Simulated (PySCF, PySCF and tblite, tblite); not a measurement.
# C5H11NSe: a path driven as pyramidal inversion, and NMR exchange, part 2 of 2

PySCF and tblite. Atoms count from 0. The steps go on from the part before.

## 7. Shieldings, saddle of leg 1: revPBE/pcSseg-1

The job: settings as JSON, then the geometry in Å.

```
{"job": {"kind": "nmr", "xc": "revPBE", "basis": "pcSseg-1", "pop": false}, "charge": 0, "multiplicity": 1}
C     -0.923168    -1.786955     0.246300
N     -0.235498    -0.629551    -0.238699
C      1.189310    -0.536355    -0.310222
C      1.747018     0.537516     0.625049
Se     1.075706     2.312993     0.099961
C     -0.808156     1.737794     0.094592
C     -0.973303     0.481951    -0.759868
H     -1.492991    -2.287981    -0.549914
H     -1.622343    -1.528914     1.051380
H     -0.202035    -2.497796     0.644071
H      1.502291    -0.294903    -1.340621
H      1.627739    -1.501174    -0.042380
H      1.433102     0.361641     1.655575
H      2.834759     0.584973     0.575051
H     -1.093477     1.548027     1.130903
H     -1.390539     2.570207    -0.300036
H     -2.032365     0.214297    -0.800029
H     -0.639416     0.711231    -1.785888
```

The program printed:

```text
coarse grid: 65544 points
cycle   1  E = -2652.7929517262  dE = -4.172e-01  |g| = 9.291e-01  |ddm| = 3.942e+00
cycle   2  E = -2652.6509355340  dE =  1.420e-01  |g| = 1.054e+00  |ddm| = 1.779e+00
cycle   3  E = -2652.8374038736  dE = -1.865e-01  |g| = 3.807e-01  |ddm| = 1.646e+00
cycle   4  E = -2652.8755616696  dE = -3.816e-02  |g| = 6.990e-02  |ddm| = 5.320e-01
cycle   5  E = -2652.8765630234  dE = -1.001e-03  |g| = 2.340e-02  |ddm| = 7.549e-02
cycle   6  E = -2652.8766831280  dE = -1.201e-04  |g| = 3.085e-03  |ddm| = 1.891e-02
cycle   7  E = -2652.8766856028  dE = -2.475e-06  |g| = 1.330e-03  |ddm| = 5.732e-03
final grid: 139200 points
cycle   8  E = -2652.8767744108  dE =  7.990e-07  |g| = 2.477e-03  |ddm| = 5.967e-03
cycle   9  E = -2652.8767702536  dE =  4.157e-06  |g| = 4.873e-03  |ddm| = 7.893e-03
cycle  10  E = -2652.8767758650  dE = -5.611e-06  |g| = 2.873e-04  |ddm| = 5.072e-03
cycle  11  E = -2652.8767758864  dE = -2.140e-08  |g| = 4.630e-05  |ddm| = 3.864e-04
cycle  12  E = -2652.8767758869  dE = -5.057e-10  |g| = 1.267e-05  |ddm| = 6.423e-05
converged SCF energy = -2652.8767758869

GIAO shielding tensors (ppm)
atom      isotropic    diamagn.    paramagn.     s11        s22        s33       span
  0 C      137.120     243.209    -106.089    104.073    122.464    184.824     80.751
  1 N      238.986     330.362     -91.377    179.998    249.033    287.926    107.927
  2 C      121.188     243.743    -122.554    109.929    112.528    141.107     31.178
  3 C      150.031     246.982     -96.951    136.843    154.007    159.244     22.401
  4 Se    1457.011    2997.382   -1540.371   1091.827   1535.367   1743.840    652.014
  5 C      151.816     246.812     -94.996    140.552    154.519    160.377     19.825
  6 C      125.263     243.952    -118.689    112.809    120.947    142.033     29.224
  7 H       28.565      28.525       0.040     23.332     26.029     36.335     13.003
  8 H       28.478      29.920      -1.442     22.993     26.546     35.896     12.902
  9 H       29.360      30.038      -0.678     25.618     27.005     35.458      9.840
 10 H       28.226      29.663      -1.437     23.359     28.060     33.258      9.899
 11 H       28.404      30.591      -2.188     23.561     28.359     33.291      9.730
 12 H       28.995      30.351      -1.355     23.586     27.685     35.714     12.128
 13 H       29.998      29.356       0.642     25.032     27.530     37.432     12.401
 14 H       28.844      30.268      -1.424     23.233     27.646     35.654     12.422
 15 H       29.999      29.239       0.760     24.898     27.488     37.610     12.712
 16 H       28.471      30.450      -1.979     23.673     28.229     33.512      9.839
 17 H       28.405      29.715      -1.309     23.669     28.179     33.369      9.700
```

It took 81 s on 1 thread of Arm Neoverse N1, shared host; peak memory 0.76 GiB.

Key values: HOMO -4.16 eV, LUMO -0.25 eV; dipole 1.98 D.

The fields below are evaluated on a grid from the run's orbitals.

Frontier orbitals at revPBE/pcSseg-1, with the share of their density that lies nearest to each atom:

```
orbital  energy (eV)                           lies on
   HOMO        -4.16                  N1 53 %; Se4 9 %
   LUMO        -0.25  Se4 49 %; C3, C5 about 12 % each
```

ELF in a plane through or near 7 of the atoms.

Values, 10 rows by 14 columns:
```
0.00 0.00 0.00 0.00 0.00 0.00 0.00 0.00 0.00 0.00 0.00 0.00 0.00 0.00
0.00 0.00 0.00 0.00 0.01 0.03 0.00 0.00 0.00 0.00 0.00 0.00 0.00 0.00
0.00 0.00 0.00 0.02 0.99 1.00 0.47 0.09 0.81 0.14 0.00 0.00 0.00 0.00
0.00 0.00 0.07 0.07 0.58 0.75 0.62 0.64 0.98 0.14 0.01 0.01 0.00 0.00
0.00 0.20 0.76 0.45 0.41 0.79 0.70 0.56 0.24 0.25 0.74 0.81 0.04 0.00
0.00 0.23 0.78 0.25 0.17 0.54 0.09 0.80 0.57 0.13 0.74 0.59 0.04 0.00
0.00 0.01 0.09 0.11 0.63 0.28 0.91 0.51 0.13 0.82 0.97 0.31 0.00 0.00
0.00 0.00 0.00 0.55 1.00 0.94 0.09 0.93 0.97 0.01 0.09 0.01 0.00 0.00
0.00 0.00 0.00 0.02 0.50 0.17 0.00 0.06 0.08 0.00 0.00 0.00 0.00 0.00
0.00 0.00 0.00 0.00 0.00 0.00 0.00 0.00 0.00 0.00 0.00 0.00 0.00 0.00
```
The map spans 10.7 Å across and 10.2 Å up, centred on the molecule. Atoms in the plane (x, y in Å): C0 (2.0, -0.1), N1 (0.7, -0.1), C3 (-1.4, -1.3), Se4 (-2.5, 0.2), C5 (-1.1, 1.5), H13 (-1.9, -2.2), H15 (-1.6, 2.5).

On the surface of density 0.002 e/bohr³ the electrostatic potential runs from -1.11 V near Se4 to 0.79 V near H9.

## 8. Shieldings, end: revPBE/pcSseg-1

The job: settings as JSON, then the geometry in Å.

```
{"job": {"kind": "nmr", "xc": "revPBE", "basis": "pcSseg-1", "pop": false}, "charge": 0, "multiplicity": 1}
C     -0.783307    -1.556969     0.426053
N     -0.183416    -0.762421    -0.622205
C      1.230730    -0.512843    -0.449546
C      1.614877     0.430906     0.689889
Se     0.873494     2.231318     0.385613
C     -0.946143     1.544541     0.067770
C     -0.929272     0.425898    -0.973690
H     -1.804776    -1.800851     0.135027
H     -0.813665    -1.069572     1.410673
H     -0.221056    -2.485483     0.522382
H      1.605767    -0.099554    -1.392219
H      1.720981    -1.478186    -0.285237
H      1.243789     0.077830     1.653590
H      2.697402     0.544764     0.745415
H     -1.344452     1.203189     1.024790
H     -1.540275     2.387463    -0.284839
H     -1.961359     0.121958    -1.177615
H     -0.501509     0.815694    -1.903808
```

The program printed:

```text
coarse grid: 65544 points
cycle   1  E = -2652.8000376507  dE = -4.495e-01  |g| = 9.281e-01  |ddm| = 3.938e+00
cycle   2  E = -2652.6841044265  dE =  1.159e-01  |g| = 1.003e+00  |ddm| = 1.593e+00
cycle   3  E = -2652.8460623719  dE = -1.620e-01  |g| = 3.659e-01  |ddm| = 1.413e+00
cycle   4  E = -2652.8815130861  dE = -3.545e-02  |g| = 6.676e-02  |ddm| = 4.939e-01
cycle   5  E = -2652.8825248830  dE = -1.012e-03  |g| = 2.318e-02  |ddm| = 7.796e-02
cycle   6  E = -2652.8826496677  dE = -1.248e-04  |g| = 3.217e-03  |ddm| = 2.142e-02
cycle   7  E = -2652.8826516308  dE = -1.963e-06  |g| = 1.664e-03  |ddm| = 5.689e-03
final grid: 139200 points
cycle   8  E = -2652.8827973758  dE =  1.365e-06  |g| = 3.208e-03  |ddm| = 6.041e-03
cycle   9  E = -2652.8827907289  dE =  6.647e-06  |g| = 6.442e-03  |ddm| = 9.665e-03
cycle  10  E = -2652.8827995739  dE = -8.845e-06  |g| = 2.077e-04  |ddm| = 6.405e-03
cycle  11  E = -2652.8827995861  dE = -1.226e-08  |g| = 3.746e-05  |ddm| = 3.675e-04
cycle  12  E = -2652.8827995864  dE = -3.292e-10  |g| = 1.229e-05  |ddm| = 4.740e-05
converged SCF energy = -2652.8827995864

GIAO shielding tensors (ppm)
atom      isotropic    diamagn.    paramagn.     s11        s22        s33       span
  0 C      142.733     246.937    -104.204    116.230    130.524    181.445     65.215
  1 N      223.775     322.585     -98.809    182.128    243.080    246.118     63.990
  2 C      123.242     244.691    -121.448    111.281    117.852    140.594     29.313
  3 C      161.680     248.416     -86.736    149.380    162.189    173.472     24.092
  4 Se    1450.085    2997.316   -1547.231   1057.729   1537.471   1755.055    697.326
  5 C      161.691     248.414     -86.723    149.344    162.169    173.560     24.216
  6 C      123.297     244.691    -121.395    111.299    117.948    140.642     29.343
  7 H       29.385      30.003      -0.618     25.594     26.596     35.965     10.371
  8 H       28.502      31.128      -2.626     24.038     27.765     33.702      9.664
  9 H       29.388      30.013      -0.625     25.606     26.600     35.959     10.352
 10 H       28.092      30.128      -2.036     23.619     27.639     33.017      9.398
 11 H       28.329      30.220      -1.891     23.354     27.569     34.065     10.711
 12 H       28.281      30.545      -2.264     23.737     27.055     34.051     10.314
 13 H       30.407      29.513       0.894     25.080     27.722     38.418     13.338
 14 H       28.279      30.540      -2.261     23.730     27.056     34.051     10.320
 15 H       30.407      29.508       0.899     25.080     27.721     38.420     13.340
 16 H       28.332      30.214      -1.882     23.358     27.571     34.067     10.709
 17 H       28.093      30.124      -2.031     23.614     27.640     33.024      9.409
```

It took 69 s on 1 thread of Arm Neoverse N1, shared host; peak memory 0.76 GiB.

Key values: HOMO -4.44 eV, LUMO -0.37 eV; dipole 1.42 D.

## 9. The path in numbers

The job: settings as JSON, then the geometry in Å.

```
{"job": {"smiles": "CN1CC[Se]CC1", "charge": 0, "mult": 1, "motion": "inversion", "what": "nitrogen in a ring", "atoms": [1], "drives": [{"terms": [["t", [6, 0, 2, 1], 0.3333333333333333], ["t", [0, 2, 6, 1], 0.3333333333333333], ["t", [2, 6, 0, 1], 0.3333333333333333]], "neg": true, "n": 8}], "study": "path", "level": {"kind": "nmr", "xc": "revPBE", "basis": "pcSseg-1"}, "fields": [80, 360, 800], "first": 0, "seed": 549, "kind": "path"}, "charge": 0, "multiplicity": 1}
C     -0.899094    -1.887295    -0.015308
N     -0.327903    -0.583743     0.250021
C      1.093474    -0.560782    -0.048560
C      1.783248     0.649632     0.554267
Se     1.157331     2.308136    -0.289079
C     -0.715532     1.842943     0.070316
C     -1.043995     0.460014    -0.462565
H     -0.831615    -2.176316    -1.075811
H     -1.947981    -1.882962     0.277989
H     -0.376918    -2.633138     0.582374
H      1.278081    -0.585905    -1.139320
H      1.540330    -1.459124     0.388686
H      1.563866     0.725253     1.620328
H      2.861257     0.596831     0.402461
H     -0.857678     1.881781     1.151353
H     -1.334489     2.600466    -0.410327
H     -2.115149     0.286543    -0.319683
H     -0.835991     0.423984    -1.548800
```

The program printed:

```text
stationary points (kcal/mol above the start)
  n  kind          group   xTB      DFT    lowest mode
  0  minimum      Cs       0.00     0.00     101.6
  1  saddle       C1       5.46     6.28    -229.2
  2  minimum      Cs       0.01     1.29     102.4

GFN2-xTB energies: T/K, barrier G, reaction G (kcal/mol), k forward, k back (1/s)
 150.00     4.49     0.19   1.82e+06   3.41e+06
 200.00     4.47     0.20   1.08e+08   1.77e+08
 250.00     4.48     0.21   1.27e+09   1.93e+09
 298.15     4.50     0.22   6.29e+09   9.13e+09
 350.00     4.53     0.23   2.16e+10   3.02e+10
 400.00     4.58     0.24   5.27e+10   7.16e+10
 500.00     4.70     0.26   1.83e+11   2.39e+11

revPBE/pcSseg-1 + D3(BJ) energies: T/K, barrier G, reaction G (kcal/mol), k forward, k back (1/s)
 150.00     5.31     1.46   1.16e+05   1.58e+07
 200.00     5.29     1.47   1.37e+07   5.57e+08
 250.00     5.30     1.48   2.44e+08   4.84e+09
 298.15     5.32     1.50   1.58e+09   1.97e+10
 350.00     5.35     1.51   6.66e+09   5.83e+10
 400.00     5.40     1.52   1.88e+10   1.27e+11
 500.00     5.52     1.54   8.04e+10   3.78e+11
```

Barriers by level (kcal/mol; entropies in cal/(mol K)). Zero-point and thermal terms come from xTB in every row. ΔG‡ leaves symmetry out; the rate counts equivalent paths (a factor of 2); effective ΔG‡, where given, is the barrier that would give that rate by Eyring's equation alone:

| level | ΔE‡ | with zero-point | ΔH‡ | ΔS‡ | ΔG‡ (298 K) | ΔE of reaction | k at 298 K (1/s) | effective ΔG‡ |
| --- | --- | --- | --- | --- | --- | --- | --- | --- |
| GFN2-xTB | 5.46 | 4.57 | 4.48 | 0.0 | 4.50 | 0.01 | 6.3e+09 | 4.09 |
| revPBE/pcSseg-1 + D3(BJ) | 6.28 | 5.39 | 5.30 | 0.0 | 5.32 | 1.29 | 1.6e+09 | 4.90 |

Sites that the driver pairs across this motion, and where their lines would merge (no couplings; faster rotations or exchange between molecules can average them sooner):

```
nucleus                      sites: shielding (ppm)  proton frequency (MHz)  spread (Hz)  coalescence (K)  lines at 298 K
   ⁷⁷Se                  Se4: 1494; Se4 (end): 1450                     800         6704        not given               –
    ¹³C          C3, C5: 148.0; C3, C5 (end): 161.7                     800         2759        not given               –
    ¹³C                  C0: 131.8; C0 (end): 142.7                     800         2195        not given               –
    ¹⁵N                  N1: 197.1; N1 (end): 223.8                     800         2164        not given               –
     ¹H      H10, H17: 29.44; H10, H17 (end): 28.09                     800         1077        not given               –
    ¹³C          C2, C6: 119.6; C2, C6 (end): 123.3                     800          732        not given               –
     ¹H      H13, H15: 29.51; H13, H15 (end): 30.41                     800          719        not given               –
     ¹H  H7, H8, H9: 29.42; H7, H8, H9 (end): 29.09                     800          263        not given               –
```

A dash: the driver gave no coalescence for this row (it judged the minor form too scarce).

Rows that set an atom against itself at the end compare its shielding in the two forms.

## 10. Outcome

This closing draws on all 2 parts.

| quantity | value |
| --- | --- |
| barrier (revPBE/pcSseg-1 + D3(BJ)) | ΔE‡ 6.3, ΔG‡(298 K) 5.3 kcal/mol |
| barrier (GFN2-xTB) | ΔE‡ 5.5 kcal/mol |
| rate at 298 K | 1.6e+09 s⁻¹ |
| end of the path | 1.3 kcal/mol from the start (xTB finds it level with the start) |

**Reading.** The barrier is 6.3 kcal/mol at the DFT level (xTB: 5.5); with thermal terms and the count of paths the DFT value gives a rate of 1.6e+09 s⁻¹ at 298 K. An error of 1.4 kcal/mol changes that rate tenfold.
